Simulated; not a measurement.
# I: a trial structure relaxed, part 3 of 3

Where does I go from the start given, beta-tungsten (A15) type (Pm-3n, No. 223)?

DFT PBEsol, scalar-relativistic, plane waves, PAW.

### Step 4. The relaxation (candidate A)

File input.yaml:

```yaml
crystal:
  lattice:
    - [6.3636388345, 0.0, 0.0]
    - [0.0, 6.3636388345, 0.0]
    - [0.0, 0.0, 6.3636388345]
  atoms:
    - { symbol: I, position: [0.5, 0.5, 0.5] }
    - { symbol: I, position: [0.0, 0.0, 0.0] }
    - { symbol: I, position: [0.25, 0.0, 0.5] }
    - { symbol: I, position: [0.5, 0.25, 0.0] }
    - { symbol: I, position: [0.5, 0.75, 0.0] }
    - { symbol: I, position: [0.75, 0.0, 0.5] }
    - { symbol: I, position: [0.0, 0.5, 0.75] }
    - { symbol: I, position: [0.0, 0.5, 0.25] }
basis:
  ecutwfc: 420
kpoints:
  mp_grid: { grid: [6, 6, 6] }
hamiltonian:
  xc: pbesol
scf:
  occupations: { method: gaussian, width: 0.1 }
output:
  forces: true
  stress: true
  eigenvalues: true
relax:
  adjacent_minimum: "off"
  f_tol: 0.01
  max_steps: 80
  cell: { stress_tol: 0.05 }
```

What it wrote:

```text
Warning: RAYON_NUM_THREADS=1 ignored (pool sized by the plan → 1); use --threads N
Engine: dft, aarch64-unknown-linux-gnu
Pseudopotentials: kind: paw
Pseudopotential: I, paw, valence charge 17, recommended cutoff 420 eV (normal), I.paw
Functional definition: PBEsol
  exchange = pbesol_x
  correlation = pbesol_c
Crystal: 8 atoms, lattice volume = 257.701 Å³
Basis set: ecut = 420 eV, 5041 PW (Γ), exchange–correlation on 90×90×90 points (8 copies of the dense FFT grid, shifted against one another)
Bands: 82, of which v1, the nominal top of the filled ones, is band 68 counted from 1 (67 counted from 0)
Symmetry: 48 space group operations
Space group: Pm-3n (ITA 223), of the structure as read, at distance tolerance 6.4e-5 Å
k-points: 20 of 216
Non-local potential: I, projectors of the file, l = 0: 2, l = 1: 2, l = 2: 2, l = 3: 2
PAW form: soft (Blöchl's): semilocal exchange-correlation on the pseudo side does not see the compensation charge
PAW frozen core: I, regenerated for the run's functional, and the local potential with it (the file was generated under x = pbe(κ = 0.804, μ = 0.2195149727645171), c = pbe(β = 0.06672455060314922))
PAW one-centre angular grid: I, 590 points (default); XC on 64 Gauss nodes
Initial density: superposition of atomic densities (neutral atoms: chi_scale 0, normalization atom), corrected by the library's trained network
Initial wavefunctions: pseudopotential atomic-orbital guess
Functional: x = pbesol(κ = 0.804, μ = 0.12345679012345678), c = pbesol(β = 0.046)
SCF iter   1: F=—  HF=-59455.824959 eV  |F-HF|=—  |Δ(HF+E_count)|=         —  Δρ=2.71e-3  dr2=3.66e-2  ethr=1.77e-3  ⟨swp⟩=8.3  Hψ=7003  notcnv=0  defer=50
preconditioner: auto → Kerker (q_TF=auto, 2.453 Å⁻¹)  [metal: Δε(μ)=0.030 eV  Ē_g=10.211 eV  σ=0.100 eV  W_gap=0.17  n_scr=80 (ndim 8)  ℏωp=17.3 eV  f_vac=0.000  D(μ)=12.59/eV (n_scr^D=122)]
SCF iter   2: F=—  HF=-59455.815303 eV  |F-HF|=—  |Δ(HF+E_count)|=   9.66e-3  Δρ=1.90e-3  dr2=1.85e-2  ethr=2.69e-5  ⟨swp⟩=1.7  Hψ=2040  notcnv=0  defer=63
SCF iter   3: F=—  HF=-59455.812234 eV  |F-HF|=—  |Δ(HF+E_count)|=   3.07e-3  Δρ=6.61e-4  dr2=7.63e-4  ethr=1.36e-5  ⟨swp⟩=2.0  Hψ=2895  notcnv=0  defer=63
SCF iter   4: F=—  HF=-59455.811523 eV  |F-HF|=—  |Δ(HF+E_count)|=   7.11e-4  Δρ=3.67e-4  dr2=2.36e-4  ethr=5.61e-7  ⟨swp⟩=2.0  Hψ=2753  notcnv=0  defer=63
SCF iter   5: F=—  HF=-59455.811343 eV  |F-HF|=—  |Δ(HF+E_count)|=   1.80e-4  Δρ=1.05e-4  dr2=3.53e-5  ethr=1.73e-7  ⟨swp⟩=2.0  Hψ=2896  notcnv=0  defer=63
SCF iter   6: F=—  HF=-59455.811290 eV  |F-HF|=—  |Δ(HF+E_count)|=   5.35e-5  Δρ=2.27e-5  dr2=1.92e-6  ethr=2.60e-8  ⟨swp⟩=2.0  Hψ=2896  notcnv=0  defer=63
SCF iter   7: F=—  HF=-59455.811289 eV  |F-HF|=—  |Δ(HF+E_count)|=   1.53e-7  Δρ=9.15e-6  dr2=2.08e-7  ethr=1.41e-9  ⟨swp⟩=2.0  Hψ=2897  notcnv=0  defer=63
SCF iter   8: F=-59455.811289 eV  HF=-59455.811289 eV  |F-HF|=1.02e-10  |Δ(HF+E_count)|=   8.44e-8  Δρ=1.10e-6  dr2=3.87e-9  ethr=7.35e-11  ⟨swp⟩=13.8  Hψ=7958  notcnv=0
SCF 1 converged in 8 iterations: F = -59455.811289 eV  dr2 = 3.87e-9
relax step   1: F+E_penalty+E_count = -59455.81128927 eV  Δ(F+E_penalty+E_count) = +0.000e0 eV  max|allowed force component| = 2.855e-18 eV/Å  Δτ_max = 0.0000 Å  P = +0.243 GPa  Ω = 257.701 Å³  (8 SCF iters, dr2 threshold 1.00e-7 eV, accepted)
Crystal: 8 atoms, lattice volume = 259.496 Å³
Initial density: handed on by an earlier stage of this run
Initial wavefunctions: those handed on with the density
iter 1 solved again at ethr=6.32e-8 eV; its pass at ethr=3.10e-3 eV (dr2=8.60e-5 eV) is discarded
SCF iter   1: F=—  HF=-59455.812360 eV  |F-HF|=—  |Δ(HF+E_count)|=         —  Δρ=6.22e-5  dr2=8.50e-6  ethr=6.32e-8  ⟨swp⟩=3.9  Hψ=7574  notcnv=0
preconditioner: auto → Kerker (q_TF=auto, 2.450 Å⁻¹)  [metal: Δε(μ)=0.018 eV  Ē_g=10.202 eV  σ=0.100 eV  W_gap=0.10  n_scr=80 (ndim 8)  ℏωp=17.2 eV  f_vac=0.000  D(μ)=12.84/eV (n_scr^D=122)]
SCF iter   2: F=—  HF=-59455.812360 eV  |F-HF|=—  |Δ(HF+E_count)|=   4.87e-7  Δρ=3.92e-5  dr2=3.71e-6  ethr=6.25e-9  ⟨swp⟩=1.0  Hψ=1640  notcnv=0
iter 3 did not close the SCF: its close was put off for the readings that it lacked (scf_convergence_deferred on its scf_iter line)
SCF iter   3: F=-59455.812360 eV  HF=-59455.812360 eV  |F-HF|=4.51e-10  |Δ(HF+E_count)|=   2.41e-7  Δρ=6.53e-6  dr2=1.17e-7  ethr=2.73e-9  ⟨swp⟩=2.0  Hψ=2166  notcnv=0
iter 4 did not close the SCF: its close was put off for the readings that it lacked (scf_convergence_deferred on its scf_iter line)
SCF iter   4: F=-59455.812360 eV  HF=-59455.812360 eV  |F-HF|=4.90e-9  |Δ(HF+E_count)|=   1.56e-8  Δρ=2.05e-6  dr2=1.09e-8  ethr=8.62e-11  ⟨swp⟩=2.0  Hψ=2210  notcnv=0
iter 5 did not close the SCF: its close was put off for the readings that it lacked (scf_convergence_deferred on its scf_iter line)
SCF iter   5: F=-59455.812360 eV  HF=-59455.812360 eV  |F-HF|=1.16e-10  |Δ(HF+E_count)|=   5.72e-9  Δρ=5.15e-7  dr2=1.10e-9  ethr=7.99e-12  ⟨swp⟩=2.0  Hψ=2168  notcnv=0
SCF iter   6: F=-59455.812360 eV  HF=-59455.812360 eV  |F-HF|=2.18e-11  |Δ(HF+E_count)|=  2.33e-10  Δρ=1.41e-7  dr2=7.85e-11  ethr=1.00e-12  ⟨swp⟩=5.2  Hψ=5989  notcnv=0
SCF 2 converged in 6 iterations: F = -59455.812360 eV  dr2 = 7.85e-11
relax step   2: F+E_penalty+E_count = -59455.81235974 eV  Δ(F+E_penalty+E_count) = -1.070e-3 eV  max|allowed force component| = 9.107e-18 eV/Å  Δτ_max = 0.0000 Å  P = +0.006 GPa  Ω = 259.496 Å³  energy of the carried Pulay correction = -3.130e-4 eV  (6 SCF iters, dr2 threshold 1.47e-7 eV, accepted)
Initial wavefunctions: pseudopotential atomic-orbital guess (no wavefunctions were taken with the density)
iter 1 solved again at ethr=3.45e-7 eV; its pass at ethr=3.10e-3 eV (dr2=4.69e-4 eV) is discarded
SCF iter   1: F=—  HF=-59455.810968 eV  |F-HF|=—  |Δ(HF+E_count)|=         —  Δρ=4.60e-4  dr2=1.14e-5  ethr=3.45e-7  ⟨swp⟩=3.1  Hψ=11028  notcnv=0
preconditioner: auto → Kerker (q_TF=auto, 2.450 Å⁻¹)  [metal: Δε(μ)=0.018 eV  Ē_g=10.202 eV  σ=0.100 eV  W_gap=0.10  n_scr=80 (ndim 8)  ℏωp=17.2 eV  f_vac=0.000  D(μ)=12.85/eV (n_scr^D=122)]
SCF iter   2: F=—  HF=-59455.812207 eV  |F-HF|=—  |Δ(HF+E_count)|=   1.24e-3  Δρ=2.33e-4  dr2=2.90e-6  ethr=8.36e-9  ⟨swp⟩=2.0  Hψ=1810  notcnv=0
SCF iter   3: F=—  HF=-59455.812636 eV  |F-HF|=—  |Δ(HF+E_count)|=   4.29e-4  Δρ=1.22e-6  dr2=6.86e-10  ethr=2.13e-9  ⟨swp⟩=2.0  Hψ=1852  notcnv=0
SCF iter   4: F=—  HF=-59455.812636 eV  |F-HF|=—  |Δ(HF+E_count)|=   1.36e-8  Δρ=2.90e-7  dr2=3.23e-10  ethr=1.00e-12  ⟨swp⟩=4.0  Hψ=3618  notcnv=0
iter 5 did not close the SCF: its close was put off for the readings that it lacked (scf_convergence_deferred on its scf_iter line)
SCF iter   5: F=-59455.812636 eV  HF=-59455.812636 eV  |F-HF|=1.46e-11  |Δ(HF+E_count)|=  1.46e-11  Δρ=9.29e-8  dr2=3.55e-11  ethr=1.00e-12  ⟨swp⟩=1.0  Hψ=1640  notcnv=0
iter 6 did not close the SCF: its close was put off for the readings that it lacked (scf_convergence_deferred on its scf_iter line)
SCF iter   6: F=-59455.812636 eV  HF=-59455.812636 eV  |F-HF|=0.00e0  |Δ(HF+E_count)|=  1.46e-11  Δρ=3.52e-8  dr2=3.10e-12  ethr=1.00e-12  ⟨swp⟩=1.0  Hψ=1640  notcnv=0
iter 7 did not close the SCF: its close was put off for the readings that it lacked (scf_convergence_deferred on its scf_iter line)
SCF iter   7: F=-59455.812636 eV  HF=-59455.812636 eV  |F-HF|=7.28e-12  |Δ(HF+E_count)|=    0.00e0  Δρ=9.48e-9  dr2=2.92e-13  ethr=1.00e-12  ⟨swp⟩=1.0  Hψ=1640  notcnv=0
iter 8 did not close the SCF: its close was put off for the readings that it lacked (scf_convergence_deferred on its scf_iter line)
SCF iter   8: F=-59455.812636 eV  HF=-59455.812636 eV  |F-HF|=7.28e-12  |Δ(HF+E_count)|=    0.00e0  Δρ=2.27e-9  dr2=1.68e-14  ethr=1.00e-12  ⟨swp⟩=1.0  Hψ=1640  notcnv=0
SCF iter   9: F=-59455.812636 eV  HF=-59455.812636 eV  |F-HF|=2.91e-11  |Δ(HF+E_count)|=    0.00e0  Δρ=4.10e-10  dr2=5.28e-16  ethr=1.00e-12  ⟨swp⟩=4.0  Hψ=4741  notcnv=0
SCF 3 converged in 9 iterations: F = -59455.812636 eV  dr2 = 5.28e-16
relax step   3: F+E_penalty+E_count = -59455.81263577 eV  Δ(F+E_penalty+E_count) = -2.760e-4 eV  max|allowed force component| = 1.952e-17 eV/Å  Δτ_max = 0.0000 Å  P = +0.005 GPa  Ω = 259.496 Å³  stress off target by 5.44e-3 GPa  SCF on the basis re-selected at this cell (its energy is not comparable with the rows above)  (9 SCF iters)
basis re-selected at this cell: Δ(F+E_penalty+E_count) = -2.760e-4 eV, ΔP = -0.001 GPa vs the last step (what re-selecting the basis moved, of the pressure what is left beyond the Pulay correction that the steps carried, after the strain that the cell walked since its last selection, with what the two solves' SCF thresholds leave and, on support functions, any second-order correction that the steps lacked; it is no measure of the basis error at this ecutwfc). This SCF's stress stands 5.44e-3 GPa from its target on what of the cell is left free (relax.cell.stress_tol is 5.00e-2 GPa) and its largest allowed force component is 1.95e-17 eV/Å (relax.f_tol is 1.00e-2 eV/Å): within both
SCF converged after 9 iterations
Free energy (F): -59455.812636 eV
Harris-Foulkes:  -59455.812636 eV  (|F-HF|=2.91e-11)
Internal energy: -59455.748402 eV  (E = F + TS)
E sigma→0 (E₀):  -59455.780519 eV
Entropy (-TS):   -0.064233 eV (-8.029 meV/atom)
Fermi energy:    8.401138 eV
--- Per-component energies (eV) ---
  E_band       = -2735.206318
  E_kinetic    = 1513.466177
  E_local      = -13438.306959  (includes V_loc(G=0)·N_el)
  E_nonlocal   = -723.520947
  E_hartree    = 7123.076584
  E_xc         = -1017.430810
  E_vxc        = -1027.240616  (∫ρ·V_xc dr)
  E_paw        = -37875.150847  (= ΣΔE_a)
  E_vpaw       = -3305.757207  (= ΣTr[D̂ρ^β])
  E_aug_tail   = 0.000067  (compensation charges beyond the density's cutoff)
  E_ewald      = -15041.178804
  E_core_change = 3.297137  (= ΣΔE_core)
  E_smearing   = -0.064233  (= −TS)
  E_closure    = -0.000000  (closes the sum)
  Σ components = -59455.812636   (vs F -59455.812636, Δ=0.00e0)
--- Forces (eV/Å), atoms counted from 1 ---
  atom   1  I      0.00000000    -0.00000000     0.00000000
  atom   2  I     -0.00000000     0.00000000    -0.00000000
  atom   3  I     -0.00000000    -0.00000000     0.00000000
  atom   4  I     -0.00000000     0.00000000    -0.00000000
  atom   5  I      0.00000000    -0.00000000     0.00000000
  atom   6  I      0.00000000     0.00000000    -0.00000000
  atom   7  I     -0.00000000    -0.00000000     0.00000000
  atom   8  I      0.00000000     0.00000000    -0.00000000
  max |Σ_I F_I| component: 9.25e-18 eV/Å
--- Stress (GPa, compression-positive) ---
        0.005445       0.000000       0.000000
        0.000000       0.005445       0.000000
        0.000000       0.000000       0.005445
  P = ⅓ Tr σ = 0.0054 GPa (0.054 kbar)
--- Band table (eV; the first three rows and the last of 20) ---
  k-point 0: bands = ["-36.5928", "-36.5928", "-36.5928", "-36.5927", "-36.5927", "-36.5927", "-36.5927", "-36.5927", "-36.5927", "-36.5927", "-36.5589", "-36.5584", "-36.5584", "-36.5274", "-36.5274", "-36.5274", "-36.5000", "-36.5000", "-36.5000", "-36.4984", "-36.4984", "-36.4984", "-36.4918", "-36.4918", "-36.4918", "-36.4916", "-36.4916", "-36.4916", "-36.3491", "-36.3482", "-36.3482", "-36.3482", "-36.3471", "-36.3471", "-36.3468", "-36.3468", "-36.3466", "-36.3464", "-36.3464", "-36.3464", "-5.6231", "-4.2811", "-4.2811", "-3.9794", "-3.2353", "-3.1239", "-3.1239", "-3.1239", "3.5335", "3.5335", "3.7498", "3.7498", "3.7498", "4.5565", "5.1539", "5.1539", "5.1539", "6.3716", "6.3716", "6.3716", "7.5523", "7.5523", "7.5523", "7.9126", "7.9126", "7.9126", "8.6487", "8.6487", "8.6487", "10.2190", "10.2190", "10.2190", "14.5895", "14.8820", "14.9214", "14.9214", "14.9214", "15.2034", "15.2034", "16.7262", "16.7262", "16.7262"]
  k-point 1: bands = ["-36.5928", "-36.5928", "-36.5927", "-36.5927", "-36.5927", "-36.5927", "-36.5927", "-36.5927", "-36.5927", "-36.5927", "-36.5587", "-36.5585", "-36.5565", "-36.5295", "-36.5274", "-36.5274", "-36.4999", "-36.4998", "-36.4998", "-36.4985", "-36.4982", "-36.4982", "-36.4922", "-36.4922", "-36.4918", "-36.4917", "-36.4917", "-36.4916", "-36.3491", "-36.3482", "-36.3482", "-36.3482", "-36.3471", "-36.3471", "-36.3469", "-36.3469", "-36.3466", "-36.3464", "-36.3464", "-36.3464", "-5.5521", "-4.3689", "-4.2280", "-4.0023", "-3.2817", "-3.1831", "-3.1205", "-3.1205", "3.4688", "3.6371", "3.7535", "3.7535", "4.0216", "4.6291", "4.9576", "4.9576", "5.4780", "6.4347", "6.6467", "6.6467", "7.2233", "7.2233", "7.4502", "7.9365", "8.0679", "8.3022", "8.3022", "8.6718", "8.6718", "9.5625", "10.1906", "10.1906", "14.2911", "14.8008", "15.0383", "15.0383", "15.1037", "15.3530", "15.8820", "15.9983", "15.9983", "16.6633"]
  k-point 2: bands = ["-36.5928", "-36.5928", "-36.5928", "-36.5928", "-36.5928", "-36.5928", "-36.5928", "-36.5927", "-36.5927", "-36.5927", "-36.5587", "-36.5585", "-36.5508", "-36.5352", "-36.5274", "-36.5274", "-36.4995", "-36.4995", "-36.4995", "-36.4988", "-36.4971", "-36.4971", "-36.4936", "-36.4936", "-36.4917", "-36.4917", "-36.4917", "-36.4916", "-36.3488", "-36.3483", "-36.3483", "-36.3483", "-36.3471", "-36.3471", "-36.3470", "-36.3469", "-36.3466", "-36.3465", "-36.3463", "-36.3463", "-5.3464", "-4.6648", "-4.0889", "-3.9654", "-3.3909", "-3.3398", "-3.1136", "-3.1136", "3.4326", "3.7288", "3.7456", "3.7456", "4.5055", "4.7387", "4.7387", "5.3824", "6.2232", "6.5696", "6.5696", "6.6157", "6.8292", "7.1942", "7.4778", "7.4778", "7.7673", "8.1901", "8.6229", "8.6229", "8.7581", "8.7581", "10.1308", "10.1308", "13.8550", "14.9341", "14.9341", "15.3402", "15.3800", "15.3904", "15.3904", "15.5279", "15.6501", "16.4328"]
  k-point 19: bands = ["-36.5928", "-36.5928", "-36.5928", "-36.5928", "-36.5928", "-36.5928", "-36.5928", "-36.5928", "-36.5928", "-36.5928", "-36.5430", "-36.5430", "-36.5430", "-36.5430", "-36.5430", "-36.5430", "-36.4956", "-36.4956", "-36.4956", "-36.4956", "-36.4955", "-36.4955", "-36.4955", "-36.4955", "-36.4955", "-36.4955", "-36.4949", "-36.4949", "-36.3481", "-36.3481", "-36.3481", "-36.3481", "-36.3481", "-36.3481", "-36.3465", "-36.3465", "-36.3465", "-36.3465", "-36.3465", "-36.3465", "-4.0285", "-4.0285", "-3.9990", "-3.9990", "-3.9990", "-3.9990", "-3.9990", "-3.9990", "5.0057", "5.0057", "5.0057", "5.0057", "5.0057", "5.0057", "5.4358", "5.4358", "6.9498", "6.9498", "6.9498", "6.9498", "6.9498", "6.9498", "7.1860", "7.1860", "7.1860", "7.1860", "7.5662", "7.5662", "7.5662", "7.5662", "7.5662", "7.5662", "15.4019", "15.4019", "15.4019", "15.4019", "15.4019", "15.4019", "16.0219", "16.0219", "16.0219", "16.0219"]
--- Relaxed structure (2 steps of the walk, 2 accepted, 1 SCFs on fresh bases) ---
  F+E_penalty+E_count = -59455.81263577 eV   max|allowed force component| = 1.952e-17 eV/Å   (the final SCF, on the basis selected at the relaxed cell)
  cell:  # Å, volume = 259.4964 Å³
    - [6.3783809664936255, 2.0864241064195054e-34, 0.0]
    - [3.3703774026776627e-34, 6.3783809664936255, 0.0]
    - [-1.6049416203226965e-35, 0.0, 6.3783809664936255]
  atoms:
    - { symbol: I, position: [0.5, 0.5, 0.5] }
    - { symbol: I, position: [1.6156883699073285e-35, -1.5841627431774291e-35, 1.5762813364949546e-36] }
    - { symbol: I, position: [0.25, -1.20585522241864e-35, 0.5] }
    - { symbol: I, position: [0.5, 0.25, -1.73390947014445e-35] }
    - { symbol: I, position: [0.5, 0.75, -7.25089414787679e-36] }
    - { symbol: I, position: [0.75, 4.847065109721985e-35, 0.5] }
    - { symbol: I, position: [-2.92400187919814e-35, 0.5, 0.75] }
    - { symbol: I, position: [-1.9151818238413698e-35, 0.5, 0.25] }
```

It took 69 s on 1 thread of an Arm CPU, shared host; peak memory 0.63 GiB.

The steps of the relaxation:

| step | E - E(step 1) (eV/cell) | largest force component (eV/Å) | pressure (GPa) | volume (Å³) |
| --- | --- | --- | --- | --- |
| 1 | 0.0000 | 0.0000 | 0.24 | 257.70 |
| 2 | -0.0011 | 0.0000 | 0.01 | 259.50 |
| 3 | -0.0013 | 0.0000 | 0.01 | 259.50 |

Step 1 is the start. Step 3 repeats the geometry before it on a plane-wave basis chosen anew for that cell, so its energy need not be comparable with the rows above.

|  | before | after | change |
| --- | --- | --- | --- |
| a (Å) | 6.364 | 6.378 | +0.2 % |
| b (Å) | 6.364 | 6.378 | +0.2 % |
| c (Å) | 6.364 | 6.378 | +0.2 % |
| volume (Å³/atom) | 32.21 | 32.44 | +0.7 % |
| shortest distance (Å) | 3.182 | 3.189 | +0.2 % |
| space group (0.01 Å) | Pm-3n | Pm-3n | same |

Forces and stress were held to the start's 48 operations: a distortion of lower symmetry was not tested.

### Step 5. Results

What follows sums up all 3 parts.

Rows marked E are candidates relaxed earlier by the same steps.

| candidate | start | space group at the end | atoms | volume (Å³/atom) | energy above the lowest (meV/atom) | gap on the mesh (eV) |
| --- | --- | --- | --- | --- | --- | --- |
| E1 | lonsdaleite type (P6_3/mmc, No. 194) | P6_3/mmc | 4 | 44.40 | 0.0 | 0.00 |
| A | beta-tungsten (A15) type (Pm-3n, No. 223) | Pm-3n | 8 | 32.44 | 177.8 | 0.00 |

What this shows: The lowest is E1, in P6_3/mmc; A follows 178 meV/atom higher. The ranking holds among these candidates alone. The runs treat I without spin-orbit coupling. Spin polarisation is off in the runs that give these values; a magnetic solution could lie lower.
